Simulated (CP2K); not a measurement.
# GFN1-xTB run of GeCNCl3 (SMILES N#[C][Ge]([Cl])([Cl])[Cl])

What is the energy difference between two shapes of GeCNCl3 at GFN1-xTB? 

The results are computed with CP2K 2026.2.

5 further runs of the same task are left out: 3 that didn't finish, 2 set aside as unsound or not needed.

## (1) The system as given

GeCNCl3 has 6 atoms, charge 0, and is taken as a singlet. SMILES: `N#[C][Ge]([Cl])([Cl])[Cl]`. The shape comes from a force field and isn't a relaxed structure.

Bond lengths: N1–C2 1.223 Å, C2–Ge3 1.922 Å, Ge3–Cl4 2.078 Å, Ge3–Cl5 2.179 Å, Ge3–Cl6 2.171 Å. Angles: N1–C2–Ge3 179.1°, C2–Ge3–Cl4 108.7°, C2–Ge3–Cl5 108.2°, C2–Ge3–Cl6 108.7°, Cl4–Ge3–Cl5 109.4°, Cl4–Ge3–Cl6 112.1°, Cl5–Ge3–Cl6 109.5°.

## (2) Energy and gradient at GFN1-xTB

Contents of mol.inp:

```
&GLOBAL
    PROJECT mol
    RUN_TYPE ENERGY_FORCE
    PRINT_LEVEL MEDIUM
&END GLOBAL
&FORCE_EVAL
    METHOD Quickstep
    &DFT
        &QS
            METHOD XTB
            EPS_DEFAULT 1.0E-10
            &XTB
                GFN_TYPE 1
                CHECK_ATOMIC_CHARGES F
            &END XTB
        &END QS
        &POISSON
            PERIODIC NONE
            POISSON_SOLVER ANALYTIC
        &END POISSON
        &SCF
            SCF_GUESS ATOMIC
            EPS_SCF 1.0E-06
            MAX_SCF 40
            &OT
                MINIMIZER CG
                PRECONDITIONER FULL_SINGLE_INVERSE
            &END OT
            &OUTER_SCF
                EPS_SCF 1.0E-06
                MAX_SCF 10
            &END OUTER_SCF
        &END SCF
        &PRINT
            &MOMENTS
                PERIODIC F
                REFERENCE COM
                MAX_MOMENT 1
            &END MOMENTS
            &MO_CUBES
                NLUMO 3
                NHOMO -1
                WRITE_CUBE F
            &END MO_CUBES
            &HIRSHFELD OFF
            &END HIRSHFELD
        &END PRINT
    &END DFT
    &SUBSYS
        &CELL
            ABC 15.6 15.3 15.1
            PERIODIC NONE
        &END CELL
        &COORD
            N      1.763200    -1.600800     1.159200
            C      0.940700    -0.865700     0.631800
            Ge    -0.349200     0.273200    -0.223600
            Cl    -1.841100    -0.913700    -1.051100
            Cl     0.660700     1.377100    -1.808400
            Cl    -1.132200     1.665900     1.245900
        &END COORD
        &TOPOLOGY
            &CENTER_COORDINATES
            &END CENTER_COORDINATES
        &END TOPOLOGY
    &END SUBSYS
    &PRINT
        &FORCES ON
        &END FORCES
    &END PRINT
&END FORCE_EVAL
```

The run is started by

```bash
$ OMP_NUM_THREADS=1 cp2k.psmp mol.inp > mol.out
```

Standard output, cut to the lines that bear on the results:

```text
CP2K| version string:                                       CP2K version 2026.2
[...]
 GLOBAL| Method name                                                        CP2K
[...]
 GLOBAL| Run type                                                   ENERGY_FORCE
[...]
                             - Atoms:                                          6
[...]
                             - Spherical basis functions:                     44
[...]
 Number of electrons:                                                         34
[...]
     1 OT CG       0.80E-01    0.0     0.26193967       -19.3945576576 -1.94E+01
[...]
    27 OT CG       0.75E-01    0.0     0.00000082       -19.8327107199 -3.68E-11
  *** SCF run converged in    27 steps ***
[...]
 TB_DIPOLE| Moment [Debye]         -1.28402285       0.49249663      -0.65478827
 TB_DIPOLE| Derivative [a.u.]       0.00000000       0.00000000       0.00000000
[...]
 ENERGY| Total FORCE_EVAL ( QS ) energy [hartree]            -19.832710719880108
 FORCES| Atomic forces [hartree/bohr]
 FORCES|   Atom     x               y               z               |f|
 FORCES|      1 -9.23789340E-02  8.24322813E-02 -5.90495952E-02   1.37170708E-01
 FORCES|      2  8.62211928E-02 -7.55428247E-02  5.49777077E-02   1.27135207E-01
 FORCES|      3  1.58320192E-02  1.38847078E-02  5.61210964E-03   2.17929740E-02
 FORCES|      4 -5.98926120E-03 -1.69359270E-03 -2.20314455E-03   6.60252618E-03
 FORCES|      5 -9.05136129E-03 -8.16738328E-03  1.35264010E-02   1.82097999E-02
 FORCES|      6  5.36634455E-03 -1.09131884E-02 -1.28634786E-02   1.77021021E-02
 FORCES| Sum     1.04950770E-16 -2.96637714E-16  2.60208521E-16
 FORCES| Total atomic force                                       4.08310020E-16
[...]
```

Wall time 1.7 s (1 thread of Intel Xeon Platinum 8259CL at 2.50GHz (Skylake/Cascade Lake), shared host); peak memory 0.19 GiB.

## (3) The distorted shape at the same level

Contents of qs.inp:

```
&GLOBAL
 PROJECT qs
 RUN_TYPE ENERGY_FORCE
 PRINT_LEVEL MEDIUM
&END GLOBAL

&FORCE_EVAL
 METHOD QUICKSTEP
 &DFT
  CHARGE 0
  MULTIPLICITY 1
  # Quickstep
  &QS
   METHOD XTB
   EPS_DEFAULT 1.0E-10
   &XTB
    GFN_TYPE 1
    CHECK_ATOMIC_CHARGES F
   &END XTB
  &END QS
  # cluster boundary conditions
  &POISSON
   PERIODIC NONE
   POISSON_SOLVER ANALYTIC
  &END POISSON
  # SCF settings
  &SCF
   SCF_GUESS ATOMIC
   EPS_SCF 1.0E-06
   MAX_SCF 40
   &OT ON
    MINIMIZER CG
    PRECONDITIONER FULL_SINGLE_INVERSE
   &END OT
   &OUTER_SCF
    EPS_SCF 1.0E-06
    MAX_SCF 10
   &END OUTER_SCF
  &END SCF
  &PRINT
   &MOMENTS
    PERIODIC F
    REFERENCE COM
    MAX_MOMENT 1
   &END MOMENTS
   &MO_CUBES
    NLUMO 3
    NHOMO -1
    WRITE_CUBE F
   &END MO_CUBES
   &HIRSHFELD OFF
   &END HIRSHFELD
  &END PRINT
 &END DFT
 # structure
 &SUBSYS
  &CELL
   ABC [angstrom] 15.6 15.3 15.1
   PERIODIC NONE
  &END CELL
  &COORD
   N      1.691035    -1.696895     1.078268
   C      0.960348    -0.804181     0.584396
   Ge    -0.309718     0.207662    -0.190182
   Cl    -1.950091    -1.096658    -0.827413
   Cl     0.728239     1.451570    -1.788223
   Cl    -1.141140     1.648204     1.342039
  &END COORD
  &TOPOLOGY
   &CENTER_COORDINATES
   &END CENTER_COORDINATES
  &END TOPOLOGY
 &END SUBSYS
 &PRINT
  &FORCES ON
  &END FORCES
 &END PRINT
&END FORCE_EVAL
```

The run is started by

```bash
$ OMP_NUM_THREADS=1 cp2k.psmp qs.inp > qs.out
```

Standard output, cut to the lines that bear on the results:

```text
CP2K| version string:                                       CP2K version 2026.2
[...]
 GLOBAL| Method name                                                        CP2K
[...]
 GLOBAL| Run type                                                   ENERGY_FORCE
[...]
                             - Atoms:                                          6
[...]
                             - Spherical basis functions:                     44
[...]
 Number of electrons:                                                         34
[...]
     1 OT CG       0.80E-01    0.0     0.29612879       -19.3074775108 -1.93E+01
[...]
    30 OT CG       0.52E-01    0.0     0.00000089       -19.8068000858 -4.89E-11
  *** SCF run converged in    30 steps ***
[...]
 TB_DIPOLE| Moment [Debye]         -0.68982912       0.10402606      -0.51998279
 TB_DIPOLE| Derivative [a.u.]       0.00000000       0.00000000       0.00000000
[...]
 ENERGY| Total FORCE_EVAL ( QS ) energy [hartree]            -19.806800085797335
 FORCES| Atomic forces [hartree/bohr]
 FORCES|   Atom     x               y               z               |f|
 FORCES|      1 -9.95981862E-02  1.25397878E-01 -6.79602933E-02   1.73962720E-01
 FORCES|      2  1.27732289E-01 -1.50418894E-01  8.57488153E-02   2.15160964E-01
 FORCES|      3 -3.88601482E-02  4.82669429E-02 -2.09303259E-02   6.54055612E-02
 FORCES|      4  1.90128280E-02  1.72363839E-02  3.70972624E-03   2.59295705E-02
 FORCES|      5 -1.98986100E-02 -2.01189016E-02  2.28720806E-02   3.63848451E-02
 FORCES|      6  1.16118278E-02 -2.03634091E-02 -2.34400030E-02   3.31502144E-02
 FORCES| Sum     1.22124533E-15  5.55111512E-17  0.00000000E+00
 FORCES| Total atomic force                                       1.22250629E-15
[...]
```

Run time: 1.8 s. Hardware: 1 thread of Intel Xeon Platinum 8259CL at 2.50GHz (Skylake/Cascade Lake), shared host; peak memory 0.2 GiB.

## (4) Summary of results

At GFN1-xTB:

```
                                                  quantity         value
                                 first shape: total energy  -19.83271 Eh
    first shape: dipole moment (from atomic charges alone)        1.52 D
                                  first shape: HOMO energy     -12.90 eV
                            first shape: dispersion energy  -9.53 kJ/mol
                     first shape: largest force on an atom    7.054 eV/Å
                             distorted shape: total energy  -19.80680 Eh
distorted shape: dipole moment (from atomic charges alone)        0.87 D
                              distorted shape: HOMO energy     -12.95 eV
                        distorted shape: dispersion energy  -9.47 kJ/mol
                 distorted shape: largest force on an atom   11.064 eV/Å
                    energy change with the atoms displaced      0.705 eV
```

**Reading.** With the atoms displaced the energy rises by 0.71 eV (16.3 kcal/mol). The first shape isn't relaxed at this level, so the change isn't measured from a minimum. The dipole (first shape) comes from point charges on the atoms alone, without atomic dipoles, so it is partial. The dipole (distorted shape) comes from point charges on the atoms alone, without atomic dipoles, so it is partial.
